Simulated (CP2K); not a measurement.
MoSe:

```xyz
2
Lattice="4.0911 0.0000 0.0000 2.0456 3.5430 0.0000 2.0456 1.1810 3.3404" Properties=species:S:1:pos:R:3 pbc="T T T"
Mo    0.0000    0.0000    0.0000
Se    4.0911    2.3620    1.6702
```

The cell was built by a generator and needn't be a form met in nature.

```yaml
Program: CP2K 2026.2
Task: relaxation of cell and atoms
Functional: PBE
Dispersion: D3
Potentials_or_basis: POTENTIAL_UZH Mo GTH-PBE-q14, Se GTH-PBE-q6; DZVP-MOLOPT-PBE-GTH basis
Density_cutoff: 6123 eV
k_mesh: 6 × 6 × 6
Occupations: fermi-dirac, width 0.05 eV
Spin: no spin polarisation
```

At the start: pressure -21.0 GPa; volume 24.21 Å³/atom.

Task: Where does the relaxation end?

Result: Over 8 steps the energy falls by 499.7 meV/atom and the volume is 17.66 Å³/atom (-27.1 %); space group C2/m (No. 12, to 0.05 Å).

Step by step:
```
step  energy change (eV)  largest force (eV/Å)  volume (Å³)
   1              0.0000                0.0000        48.42
   2             -0.0936                0.0000        47.70
   3             -0.8443                0.0000        39.10
   4             -0.9207                0.0000        32.72
   5             -0.9940                0.0000        35.82
   6             -0.9990                0.0000        35.39
   7             -0.9994                0.0000        35.32
   8             -0.9993                0.0000        35.32
```

Final structure:
```
Mo Se
1.0
     3.77198    0.00000    0.00000
     2.04487    3.17449    0.00000
     2.04487    1.18020    2.94950
Mo Se
1 1
Direct
  0.00000 0.00000 0.00000
  0.50000 0.50000 0.50000
```

Caveat: the volume moved by over 15 % at a fixed basis, so the end points are rough; the basis of atomic orbitals isn't converged, which shifts pressures, moduli and gaps; the run breaks the cell's symmetry a little; pairwise dispersion overbinds metals, which lowers pressure and volume.

The PBE+D3 cell relaxation behind this (2 atoms in its input) took 3.4 min of wall time on one thread of Intel Xeon 6975P-C (Granite Rapids). Launch command: `OMP_NUM_THREADS=1 cp2k.psmp -i mose_vcrelax.inp -o mose_vcrelax.out`. The host was shared with other jobs.
